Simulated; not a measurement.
# Cs2K3: one candidate of a structure search

Aim: relax a trial structure of Cs2K3 and see where it ends.

Method: DFT PBE, scalar-relativistic, plane waves, PAW.

## 1. The system as given

Symmetry: Pm-3m, No. 221, cubic system. The conventional cell has a = 6.101 Å, b = 6.101 Å, c = 6.101 Å, α = 90.00°, β = 90.00°, γ = 90.00°. Around K (site symmetry 4/mmm) lie 2 Cs at 3.05 Å. Cs (site symmetry m-3m) is surrounded by 6 K at 3.05 Å. Cs (site symmetry m-3m) has 12 K at 4.31 Å as nearest neighbours.

Coordinates:

```
K Cs
1.0
     6.10091    0.00000    0.00000
     0.00000    6.10091    0.00000
     0.00000    0.00000    6.10091
K Cs
3 2
Direct
  0.50000 0.00000 0.00000
  0.00000 0.50000 0.00000
  0.00000 0.00000 0.50000
  0.00000 0.00000 0.00000
  0.50000 0.50000 0.50000
```

A structure generator made this guess: random cell by space group and Wyckoff sites (Pm-3m, No. 221). Lengths come from tabulated atomic sizes and are only a guess.

## 2. The guess as it stands, on a coarse mesh

input.yaml

```yaml
crystal:
  lattice:
    - [6.10091261, 0.0, 0.0]
    - [0.0, 6.10091261, 0.0]
    - [0.0, 0.0, 6.10091261]
  atoms:
    - { symbol: K, position: [0.5, 0.0, 0.0] }
    - { symbol: K, position: [0.0, 0.5, 0.0] }
    - { symbol: K, position: [0.0, 0.0, 0.5] }
    - { symbol: Cs, position: [0.0, 0.0, 0.0] }
    - { symbol: Cs, position: [0.5, 0.5, 0.5] }
basis:
  ecutwfc: 420
kpoints:
  mp_grid: { grid: [4, 4, 4] }
hamiltonian:
  xc: pbe
scf:
  occupations: { method: gaussian, width: 0.1 }
  lower_state_search: "off"
output:
  forces: true
  stress: true
  eigenvalues: true
```

The run is started by

```console
> dft run input.yaml --threads 1 --pin off --max-ram 2048MiB --backend cpu --events-out ev --progress --plain --runs-dir out
```

Output (excerpt; [...] marks lines left out):

```text
Warning: RAYON_NUM_THREADS=1 ignored (pool sized by the plan → 1); use --threads N
[...]
Pseudopotentials: kind: paw
Pseudopotential: K, paw, valence charge 9, recommended cutoff 420 eV (normal), K.paw
Pseudopotential: Cs, paw, valence charge 9, recommended cutoff 420 eV (normal), Cs.paw
Functional definition: PBE
[...]
Crystal: 5 atoms, lattice volume = 227.083 Å³
Basis set: ecut = 420 eV, 4385 PW (Γ), exchange–correlation on 90×90×90 points (8 copies of the dense FFT grid, shifted against one another)
Bands: 28, of which v1, the nominal top of the filled ones, is band 23 counted from 1 (22 counted from 0)
Symmetry: 48 space group operations
Space group: Pm-3m (ITA 221), of the structure as read, at distance tolerance 6.1e-5 Å
k-points: 10 of 64
[...]
SCF iter   1: F=—  HF=-15949.847362 eV  |F-HF|=—  |Δ(HF+E_count)|=         —  Δρ=5.51e-3  dr2=4.29e-1  ethr=1.77e-3  ⟨swp⟩=9.3  Hψ=1652  notcnv=0
[...]
SCF iter   9: F=-15949.738898 eV  HF=-15949.738898 eV  |F-HF|=1.80e-8  |Δ(HF+E_count)|=   3.70e-8  Δρ=1.66e-6  dr2=2.63e-8  ethr=2.22e-10  ⟨swp⟩=7.2  Hψ=1240  notcnv=0
[...]
SCF converged after 9 iterations
Free energy (F): -15949.738898 eV
[...]
E sigma→0 (E₀):  -15949.698872 eV
Entropy (-TS):   -0.080052 eV (-16.010 meV/atom)
Fermi energy:    6.043543 eV
[...]
--- Forces (eV/Å), atoms counted from 1 ---
  atom   1  K      0.00000000    -0.00000000     0.00000000
  atom   2  K      0.00000000    -0.00000000    -0.00000000
  atom   3  K      0.00000000     0.00000000    -0.00000000
  atom   4  Cs     0.00000000    -0.00000000    -0.00000000
  atom   5  Cs     0.00000000    -0.00000000     0.00000000
[...]
--- Stress (GPa, compression-positive) ---
        7.043161      -0.000000       0.000000
        0.000000       7.043161       0.000000
        0.000000       0.000000       7.043161
  P = ⅓ Tr σ = 7.0432 GPa (70.432 kbar)
--- Band table (eV; the first three rows and the last of 10) ---
  k-point 0: bands = ["-26.5303", "-26.5045", "-26.5045", "-18.6631", "-17.1112", "-10.5742", "-10.5742", "-10.5742", "-9.9461", "-9.9461", "-9.9461", "-9.9333", "-9.9333", "-9.9333", "-5.1425", "-5.1425", "-5.1425", "-3.9912", "-3.9912", "-3.9912", "3.5239", "5.8499", "5.8499", "5.8660", [...]
[...]
```

It took 4.6 s on 1 thread of Arm Neoverse V2, shared host; peak memory 0.42 GiB.

From the probe: pressure 7.0 GPa, largest force 0.00 eV/Å, gap on this mesh none (metal). A cheap, loose relaxation comes first.

## 3. A loose first relaxation

Changes to input.yaml since step 2:

```diff
@@ -24 +24,6 @@
   eigenvalues: true
+relax:
+  adjacent_minimum: "off"
+  f_tol: 0.04
+  max_steps: 70
+  cell: { stress_tol: 0.4 }
```

The run is started by

```console
> dft run input.yaml --threads 1 --pin off --max-ram 2048MiB --backend cpu --events-out ev --progress --plain --runs-dir out
```

Output:

```text
Warning: RAYON_NUM_THREADS=1 ignored (pool sized by the plan → 1); use --threads N
Engine: dft, aarch64-unknown-linux-gnu
Pseudopotentials: kind: paw
Pseudopotential: K, paw, valence charge 9, recommended cutoff 420 eV (normal), K.paw
Pseudopotential: Cs, paw, valence charge 9, recommended cutoff 420 eV (normal), Cs.paw
Functional definition: PBE
  parameter kappa = 0.804
  parameter beta = 0.06672455060314922
  exchange = pbe_x(kappa = kappa, mu = beta*pi^2/3)
  correlation = pbe_c(beta = beta)
Crystal: 5 atoms, lattice volume = 227.083 Å³
Basis set: ecut = 420 eV, 4385 PW (Γ), exchange–correlation on 90×90×90 points (8 copies of the dense FFT grid, shifted against one another)
Bands: 28, of which v1, the nominal top of the filled ones, is band 23 counted from 1 (22 counted from 0)
Symmetry: 48 space group operations
Space group: Pm-3m (ITA 221), of the structure as read, at distance tolerance 6.1e-5 Å
k-points: 10 of 64
Non-local potential: K, projectors of the file, l = 0: 3, l = 1: 2, l = 2: 2
Non-local potential: Cs, projectors of the file, l = 0: 3, l = 1: 2, l = 2: 2, l = 3: 2
PAW form: soft (Blöchl's): semilocal exchange-correlation on the pseudo side does not see the compensation charge
PAW one-centre angular grid: K, 110 points (default); XC on 64 Gauss nodes
PAW one-centre angular grid: Cs, 194 points (default); XC on 64 Gauss nodes
Initial density: superposition of atomic densities (neutral atoms: chi_scale 0, normalization atom), corrected by the library's trained network
Initial wavefunctions: pseudopotential atomic-orbital guess
Functional: x = pbe(κ = 0.804, μ = 0.2195149727645171), c = pbe(β = 0.06672455060314922)
SCF iter   1: F=—  HF=-15949.847362 eV  |F-HF|=—  |Δ(HF+E_count)|=         —  Δρ=5.51e-3  dr2=4.29e-1  ethr=1.77e-3  ⟨swp⟩=9.3  Hψ=1652  notcnv=0
preconditioner: auto → Kerker (q_TF=auto, 2.083 Å⁻¹)  [metal: Δε(μ)=0.045 eV  Ē_g=1.311 eV  σ=0.100 eV  W_gap=0.24  n_scr=32 (ndim 8)  ℏωp=5.5 eV  f_vac=0.000  D(μ)=13.37/eV (n_scr^D=146)]
SCF iter   2: F=—  HF=-15949.790474 eV  |F-HF|=—  |Δ(HF+E_count)|=   5.69e-2  Δρ=3.79e-3  dr2=2.22e-1  ethr=9.54e-4  ⟨swp⟩=1.1  Hψ=361  notcnv=0
SCF iter   3: F=—  HF=-15949.739710 eV  |F-HF|=—  |Δ(HF+E_count)|=   5.08e-2  Δρ=1.14e-3  dr2=6.13e-3  ethr=4.94e-4  ⟨swp⟩=2.8  Hψ=370  notcnv=0
SCF iter   4: F=—  HF=-15949.739746 eV  |F-HF|=—  |Δ(HF+E_count)|=   3.65e-5  Δρ=4.82e-4  dr2=3.34e-3  ethr=1.36e-5  ⟨swp⟩=2.0  Hψ=442  notcnv=0
SCF iter   5: F=—  HF=-15949.738917 eV  |F-HF|=—  |Δ(HF+E_count)|=   8.29e-4  Δρ=1.57e-4  dr2=2.33e-4  ethr=7.42e-6  ⟨swp⟩=1.9  Hψ=322  notcnv=0
SCF iter   6: F=—  HF=-15949.738869 eV  |F-HF|=—  |Δ(HF+E_count)|=   4.81e-5  Δρ=6.91e-5  dr2=2.86e-5  ethr=5.18e-7  ⟨swp⟩=2.5  Hψ=503  notcnv=0
SCF iter   7: F=—  HF=-15949.738898 eV  |F-HF|=—  |Δ(HF+E_count)|=   2.90e-5  Δρ=1.86e-5  dr2=2.15e-6  ethr=6.36e-8  ⟨swp⟩=2.5  Hψ=437  notcnv=0
SCF iter   8: F=—  HF=-15949.738898 eV  |F-HF|=—  |Δ(HF+E_count)|=   8.68e-8  Δρ=5.01e-6  dr2=2.22e-7  ethr=4.78e-9  ⟨swp⟩=2.5  Hψ=483  notcnv=0
SCF iter   9: F=-15949.738898 eV  HF=-15949.738898 eV  |F-HF|=1.79e-8  |Δ(HF+E_count)|=   3.69e-8  Δρ=1.66e-6  dr2=2.61e-8  ethr=2.22e-10  ⟨swp⟩=7.3  Hψ=1254  notcnv=0
SCF 1 converged in 9 iterations: F = -15949.738898 eV  dr2 = 2.61e-8
relax step   1: F+E_penalty+E_count = -15949.73889764 eV  Δ(F+E_penalty+E_count) = +0.000e0 eV  max|allowed force component| = 7.631e-29 eV/Å  Δτ_max = 0.0000 Å  P = +7.043 GPa  Ω = 227.083 Å³  (9 SCF iters, dr2 threshold 1.00e-7 eV, accepted)
Crystal: 5 atoms, lattice volume = 261.939 Å³
Basis set: ecut = 420 eV, 5137 PW (Γ), exchange–correlation on 90×90×90 points (8 copies of the dense FFT grid, shifted against one another)
Initial density: handed on by an earlier stage of this run
Initial wavefunctions: those handed on with the density
iter 1 solved again at ethr=3.48e-4 eV; its pass at ethr=3.10e-3 eV (dr2=1.57e-1 eV) is discarded
SCF iter   1: F=—  HF=-15951.098577 eV  |F-HF|=—  |Δ(HF+E_count)|=         —  Δρ=3.56e-3  dr2=1.56e-1  ethr=3.48e-4  ⟨swp⟩=1.3  Hψ=1564  notcnv=0
preconditioner: auto → Kerker (q_TF=auto, 2.034 Å⁻¹)  [metal: Δε(μ)=0.017 eV  Ē_g=1.406 eV  σ=0.100 eV  W_gap=0.10  n_scr=32 (ndim 8)  ℏωp=5.1 eV  f_vac=0.000  D(μ)=10.59/eV (n_scr^D=80)]
SCF iter   2: F=—  HF=-15951.080819 eV  |F-HF|=—  |Δ(HF+E_count)|=   1.78e-2  Δρ=2.44e-3  dr2=8.56e-2  ethr=3.46e-4  ⟨swp⟩=1.0  Hψ=280  notcnv=0
SCF iter   3: F=—  HF=-15951.060977 eV  |F-HF|=—  |Δ(HF+E_count)|=   1.98e-2  Δρ=4.44e-4  dr2=1.97e-3  ethr=1.90e-4  ⟨swp⟩=2.3  Hψ=327  notcnv=0
SCF iter   4: F=—  HF=-15951.060940 eV  |F-HF|=—  |Δ(HF+E_count)|=   3.75e-5  Δρ=1.49e-4  dr2=3.56e-4  ethr=4.37e-6  ⟨swp⟩=2.3  Hψ=506  notcnv=0
SCF iter   5: F=—  HF=-15951.060835 eV  |F-HF|=—  |Δ(HF+E_count)|=   1.04e-4  Δρ=6.73e-5  dr2=4.16e-5  ethr=7.91e-7  ⟨swp⟩=2.0  Hψ=468  notcnv=0
SCF iter   6: F=—  HF=-15951.060824 eV  |F-HF|=—  |Δ(HF+E_count)|=   1.14e-5  Δρ=1.63e-5  dr2=1.78e-6  ethr=9.25e-8  ⟨swp⟩=2.0  Hψ=354  notcnv=0
SCF iter   7: F=-15951.060824 eV  HF=-15951.060824 eV  |F-HF|=9.42e-9  |Δ(HF+E_count)|=   1.40e-7  Δρ=4.27e-6  dr2=7.28e-8  ethr=1.11e-9  ⟨swp⟩=9.0  Hψ=1379  notcnv=0
SCF 2 converged in 7 iterations: F = -15951.060824 eV  dr2 = 7.28e-8
relax step   2: F+E_penalty+E_count = -15951.06082403 eV  Δ(F+E_penalty+E_count) = -1.322e0 eV  max|allowed force component| = 7.021e-30 eV/Å  Δτ_max = 0.0000 Å  P = +5.214 GPa  Ω = 261.939 Å³  energy of the carried Pulay correction = -3.471e-4 eV  (7 SCF iters, dr2 threshold 5.00e-7 eV, accepted)
Crystal: 5 atoms, lattice volume = 300.191 Å³
Basis set: ecut = 420 eV, 5887 PW (Γ), exchange–correlation on 90×90×90 points (8 copies of the dense FFT grid, shifted against one another)
iter 1 solved again at ethr=1.36e-5 eV; its pass at ethr=3.10e-3 eV (dr2=6.13e-3 eV) is discarded
SCF iter   1: F=—  HF=-15952.087141 eV  |F-HF|=—  |Δ(HF+E_count)|=         —  Δρ=1.09e-3  dr2=7.11e-3  ethr=1.36e-5  ⟨swp⟩=2.5  Hψ=1842  notcnv=0
preconditioner: auto → Kerker (q_TF=auto, 1.989 Å⁻¹)  [metal: Δε(μ)=0.018 eV  Ē_g=1.405 eV  σ=0.100 eV  W_gap=0.10  n_scr=32 (ndim 8)  ℏωp=4.8 eV  f_vac=0.000  D(μ)=8.17/eV (n_scr^D=56)]
SCF iter   2: F=—  HF=-15952.085989 eV  |F-HF|=—  |Δ(HF+E_count)|=   1.15e-3  Δρ=7.06e-4  dr2=3.40e-3  ethr=1.36e-5  ⟨swp⟩=1.0  Hψ=280  notcnv=0
SCF iter   3: F=—  HF=-15952.085106 eV  |F-HF|=—  |Δ(HF+E_count)|=   8.84e-4  Δρ=1.81e-4  dr2=1.92e-4  ethr=7.56e-6  ⟨swp⟩=2.9  Hψ=517  notcnv=0
SCF iter   4: F=—  HF=-15952.085074 eV  |F-HF|=—  |Δ(HF+E_count)|=   3.18e-5  Δρ=4.21e-5  dr2=1.10e-5  ethr=4.26e-7  ⟨swp⟩=2.6  Hψ=488  notcnv=0
SCF iter   5: F=—  HF=-15952.085076 eV  |F-HF|=—  |Δ(HF+E_count)|=   2.22e-6  Δρ=1.17e-5  dr2=1.00e-6  ethr=2.44e-8  ⟨swp⟩=2.1  Hψ=359  notcnv=0
SCF iter   6: F=-15952.085076 eV  HF=-15952.085076 eV  |F-HF|=2.82e-8  |Δ(HF+E_count)|=   3.40e-7  Δρ=4.26e-6  dr2=2.01e-7  ethr=1.11e-9  ⟨swp⟩=6.2  Hψ=1235  notcnv=0
SCF 3 converged in 6 iterations: F = -15952.085076 eV  dr2 = 2.01e-7
relax step   3: F+E_penalty+E_count = -15952.08507627 eV  Δ(F+E_penalty+E_count) = -1.024e0 eV  max|allowed force component| = 3.071e-29 eV/Å  Δτ_max = 0.0000 Å  P = +3.430 GPa  Ω = 300.191 Å³  energy of the carried Pulay correction = -6.757e-4 eV  (6 SCF iters, dr2 threshold 5.00e-7 eV, accepted)
[... 12 lines left out ...]
relax step   4: F+E_penalty+E_count = -15952.78985341 eV  Δ(F+E_penalty+E_count) = -7.048e-1 eV  max|allowed force component| = 3.337e-29 eV/Å  Δτ_max = 0.0000 Å  P = +2.067 GPa  Ω = 341.997 Å³  energy of the carried Pulay correction = -9.853e-4 eV  (7 SCF iters, dr2 threshold 5.00e-7 eV, accepted)
[... 12 lines left out ...]
relax step   5: F+E_penalty+E_count = -15953.22312358 eV  Δ(F+E_penalty+E_count) = -4.333e-1 eV  max|allowed force component| = 3.169e-29 eV/Å  Δτ_max = 0.0000 Å  P = +1.040 GPa  Ω = 387.515 Å³  energy of the carried Pulay correction = -1.276e-3 eV  (7 SCF iters, dr2 threshold 5.00e-7 eV, accepted)
[... 12 lines left out ...]
relax step   6: F+E_penalty+E_count = -15953.40626638 eV  Δ(F+E_penalty+E_count) = -1.831e-1 eV  max|allowed force component| = 3.693e-29 eV/Å  Δτ_max = 0.0000 Å  P = +0.178 GPa  Ω = 436.902 Å³  energy of the carried Pulay correction = -1.549e-3 eV  (7 SCF iters, dr2 threshold 5.00e-7 eV, accepted)
[... 13 lines left out ...]
relax step   7: F+E_penalty+E_count = -15953.58058976 eV  Δ(F+E_penalty+E_count) = -1.743e-1 eV  max|allowed force component| = 2.973e-29 eV/Å  Δτ_max = 0.0000 Å  P = +0.695 GPa  Ω = 436.902 Å³  stress off target by 6.95e-1 GPa  SCF on the basis re-selected at this cell (its energy is not comparable with the rows above)  (8 SCF iters)
[... 13 lines left out ...]
relax step   8: F+E_penalty+E_count = -15953.73031727 eV  Δ(F+E_penalty+E_count) = -1.497e-1 eV  max|allowed force component| = 6.148e-30 eV/Å  Δτ_max = 0.0000 Å  P = +0.345 GPa  Ω = 484.231 Å³  energy of the carried Pulay correction = -2.169e-4 eV  (7 SCF iters, dr2 threshold 5.00e-7 eV, accepted)
[... 14 lines left out ...]
relax step   9: F+E_penalty+E_count = -15953.80158663 eV  Δ(F+E_penalty+E_count) = -7.127e-2 eV  max|allowed force component| = 1.406e-29 eV/Å  Δτ_max = 0.0000 Å  P = +0.073 GPa  Ω = 541.991 Å³  energy of the carried Pulay correction = -5.032e-4 eV  (9 SCF iters, accepted)
Basis set: ecut = 420 eV, 10635 PW (Γ), exchange–correlation on 120×120×120 points (8 copies of the dense FFT grid, shifted against one another)
iter 1 solved again at ethr=4.89e-8 eV; its pass at ethr=3.10e-3 eV (dr2=2.20e-5 eV) is discarded
SCF iter   1: F=—  HF=-15953.802652 eV  |F-HF|=—  |Δ(HF+E_count)|=         —  Δρ=3.37e-5  dr2=6.91e-7  ethr=4.89e-8  ⟨swp⟩=5.7  Hψ=2385  notcnv=0
preconditioner: auto → Kerker (q_TF=auto, 1.802 Å⁻¹)  [metal: Δε(μ)=0.044 eV  Ē_g=1.378 eV  σ=0.100 eV  W_gap=0.24  n_scr=56 (ndim 8)  ℏωp=3.6 eV  f_vac=0.000  D(μ)=6.29/eV (n_scr^D=26)]
SCF iter   2: F=—  HF=-15953.802605 eV  |F-HF|=—  |Δ(HF+E_count)|=   4.73e-5  Δρ=1.74e-5  dr2=1.77e-7  ethr=1.54e-9  ⟨swp⟩=2.1  Hψ=469  notcnv=0
SCF iter   3: F=-15953.802609 eV  HF=-15953.802609 eV  |F-HF|=2.54e-9  |Δ(HF+E_count)|=   4.38e-6  Δρ=7.95e-7  dr2=1.68e-9  ethr=7.11e-12  ⟨swp⟩=5.7  Hψ=1355  notcnv=0
SCF 10 converged in 3 iterations: F = -15953.802609 eV  dr2 = 1.68e-9
relax step  10: F+E_penalty+E_count = -15953.80260913 eV  Δ(F+E_penalty+E_count) = -1.023e-3 eV  max|allowed force component| = 3.253e-29 eV/Å  Δτ_max = 0.0000 Å  P = +0.078 GPa  Ω = 541.991 Å³  stress off target by 7.76e-2 GPa  SCF on the basis re-selected at this cell (its energy is not comparable with the rows above)  (3 SCF iters)
basis re-selected at this cell: Δ(F+E_penalty+E_count) = -1.023e-3 eV, ΔP = +0.005 GPa vs the last step (what re-selecting the basis moved, of the pressure what is left beyond the Pulay correction that the steps carried, after the strain that the cell walked since its last selection, with what the two solves' SCF thresholds leave and, on support functions, any second-order correction that the steps lacked; it is no measure of the basis error at this ecutwfc). The dense FFT grid was sized anew with the basis: this SCF ran on 60×60×60 points, the steps before it on 54×54×54, so part of this shift can come from that change (see relax.cell in the input reference). This SCF's stress stands 7.76e-2 GPa from its target on what of the cell is left free (relax.cell.stress_tol is 4.00e-1 GPa) and its largest allowed force component is 3.25e-29 eV/Å (relax.f_tol is 4.00e-2 eV/Å): within both
SCF converged after 3 iterations
Free energy (F): -15953.802609 eV
Harris-Foulkes:  -15953.802609 eV  (|F-HF|=2.54e-9)
Internal energy: -15953.771180 eV  (E = F + TS)
E sigma→0 (E₀):  -15953.786895 eV
Entropy (-TS):   -0.031429 eV (-6.286 meV/atom)
Fermi energy:    1.272968 eV
--- Per-component energies (eV) ---
  E_band       = -655.616838
  E_kinetic    = 1037.290617
  E_local      = -3462.351465  (includes V_loc(G=0)·N_el)
  E_nonlocal   = 99.449405
  E_hartree    = 1267.716106
  E_xc         = -746.176373
  E_vxc        = -737.089437  (∫ρ·V_xc dr)
  E_paw        = -12479.076257  (= ΣΔE_a)
  E_vpaw       = -128.348643  (= ΣTr[D̂ρ^β])
  E_aug_tail   = -0.000013  (compensation charges beyond the density's cutoff)
  E_ewald      = -1670.623201
  E_smearing   = -0.031429  (= −TS)
  E_closure    = 0.000000  (closes the sum)
  Σ components = -15953.802609   (vs F -15953.802609, Δ=0.00e0)
--- Forces (eV/Å), atoms counted from 1 ---
  atom   1  K     -0.00000000     0.00000000    -0.00000000
  atom   2  K     -0.00000000    -0.00000000     0.00000000
  atom   3  K     -0.00000000     0.00000000    -0.00000000
  atom   4  Cs    -0.00000000     0.00000000     0.00000000
  atom   5  Cs    -0.00000000     0.00000000     0.00000000
  max |Σ_I F_I| component: 4.77e-29 eV/Å
--- Stress (GPa, compression-positive) ---
        0.077554       0.000000       0.000000
        0.000000       0.077554      -0.000000
        0.000000      -0.000000       0.077554
  P = ⅓ Tr σ = 0.0776 GPa (0.776 kbar)
--- Band table (eV; the first three rows and the last of 10) ---
  k-point 0: bands = ["-31.2858", "-31.2856", "-31.2856", "-22.8987", "-22.5580", "-14.8196", "-14.8196", "-14.8196", "-14.7384", "-14.7384", "-14.7384", "-14.7378", "-14.7378", "-14.7378", "-9.7380", "-9.7380", "-9.7380", "-9.3434", "-9.3434", "-9.3434", "-0.4382", "1.5381", "1.5381", "2.1389", "2.1389", "2.1389", "2.1724", "2.3288"]
  k-point 1: bands = ["-31.2858", "-31.2856", "-31.2856", "-22.8988", "-22.5580", "-14.8196", "-14.8196", "-14.8178", "-14.7384", "-14.7383", "-14.7383", "-14.7379", "-14.7379", "-14.7378", "-9.7449", "-9.7381", "-9.7381", "-9.3437", "-9.3434", "-9.3434", "-0.2737", "1.0114", "1.6652", "2.0913", "2.1115", "2.1115", "2.3205", "2.3205"]
  k-point 2: bands = ["-31.2857", "-31.2857", "-31.2856", "-22.8989", "-22.5580", "-14.8196", "-14.8196", "-14.8161", "-14.7385", "-14.7381", "-14.7381", "-14.7381", "-14.7381", "-14.7378", "-9.7518", "-9.7382", "-9.7382", "-9.3440", "-9.3434", "-9.3434", "0.0549", "0.4472", "1.8921", "2.0923", "2.0923", "2.3013", "2.3013", "2.3676"]
  k-point 9: bands = ["-31.2857", "-31.2857", "-31.2857", "-22.8992", "-22.5580", "-14.8182", "-14.8150", "-14.8150", "-14.7399", "-14.7399", "-14.7399", "-14.7363", "-14.7363", "-14.7363", "-9.7523", "-9.7523", "-9.7523", "-9.3439", "-9.3439", "-9.3439", "1.2034", "1.2372", "1.2372", "1.2372", "1.5166", "1.5166", "1.5166", "1.8209"]
--- Relaxed structure (8 steps of the walk, 8 accepted, 2 SCFs on fresh bases) ---
  F+E_penalty+E_count = -15953.80260913 eV   max|allowed force component| = 3.253e-29 eV/Å   (the final SCF, on the basis selected at the relaxed cell)
  cell:  # Å, volume = 541.9911 Å³
    - [8.153249167165239, -5.649394503535891e-33, 2.8246972517679455e-33]
    - [-8.217301096052206e-33, 8.153249167165239, -1.0271626370065257e-33]
    - [3.851859888774472e-33, -1.0271626370065257e-33, 8.153249167165239]
  atoms:
    - { symbol: K, position: [0.49999999999999994, 1.3048065012025775e-34, 1.8940739533549495e-35] }
    - { symbol: K, position: [-2.7779751315946037e-34, 0.49999999999999994, 3.472468914495505e-35] }
    - { symbol: K, position: [-2.5675224701111256e-34, -3.7881479067152414e-35, 0.49999999999999994] }
    - { symbol: Cs, position: [5.113999674075541e-34, -3.7881479067243946e-35, -1.967732384879117e-34] }
    - { symbol: Cs, position: [0.49999999999999994, 0.49999999999999994, 0.49999999999999994] }
```

It took 63 s on 1 thread of Arm Neoverse V2, shared host; peak memory 0.62 GiB.

The steps of the relaxation:

```
step  E - E(step 1) (eV/cell)  largest force component (eV/Å)  pressure (GPa)  volume (Å³)
   1                   0.0000                          0.0000            7.04       227.08
   2                  -1.3219                          0.0000            5.21       261.94
   3                  -2.3462                          0.0000            3.43       300.19
   4                  -3.0510                          0.0000            2.07       342.00
   5                  -3.4842                          0.0000            1.04       387.51
   6                  -3.6674                          0.0000            0.18       436.90
   7                  -3.8417                          0.0000            0.70       436.90
   8                  -3.9914                          0.0000            0.35       484.23
   9                  -4.0627                          0.0000            0.07       541.99
  10                  -4.0637                          0.0000            0.08       541.99
```

Step 1 is the start. Steps 7, 10 each repeat the geometry before them on a plane-wave basis chosen anew, so the energy can jump there without any move.

|  | before | after | change |
| --- | --- | --- | --- |
| a (Å) | 6.101 | 8.153 | +33.6 % |
| b (Å) | 6.101 | 8.153 | +33.6 % |
| c (Å) | 6.101 | 8.153 | +33.6 % |
| volume (Å³/atom) | 45.42 | 108.40 | +138.7 % |
| shortest distance (Å) | 3.050 | 4.077 | +33.6 % |
| space group (0.01 Å) | Pm-3m | Pm-3m | same |

Forces and stress were held to the start's 48 operations: a distortion of lower symmetry was not tested.

[end of part 1 of 2]
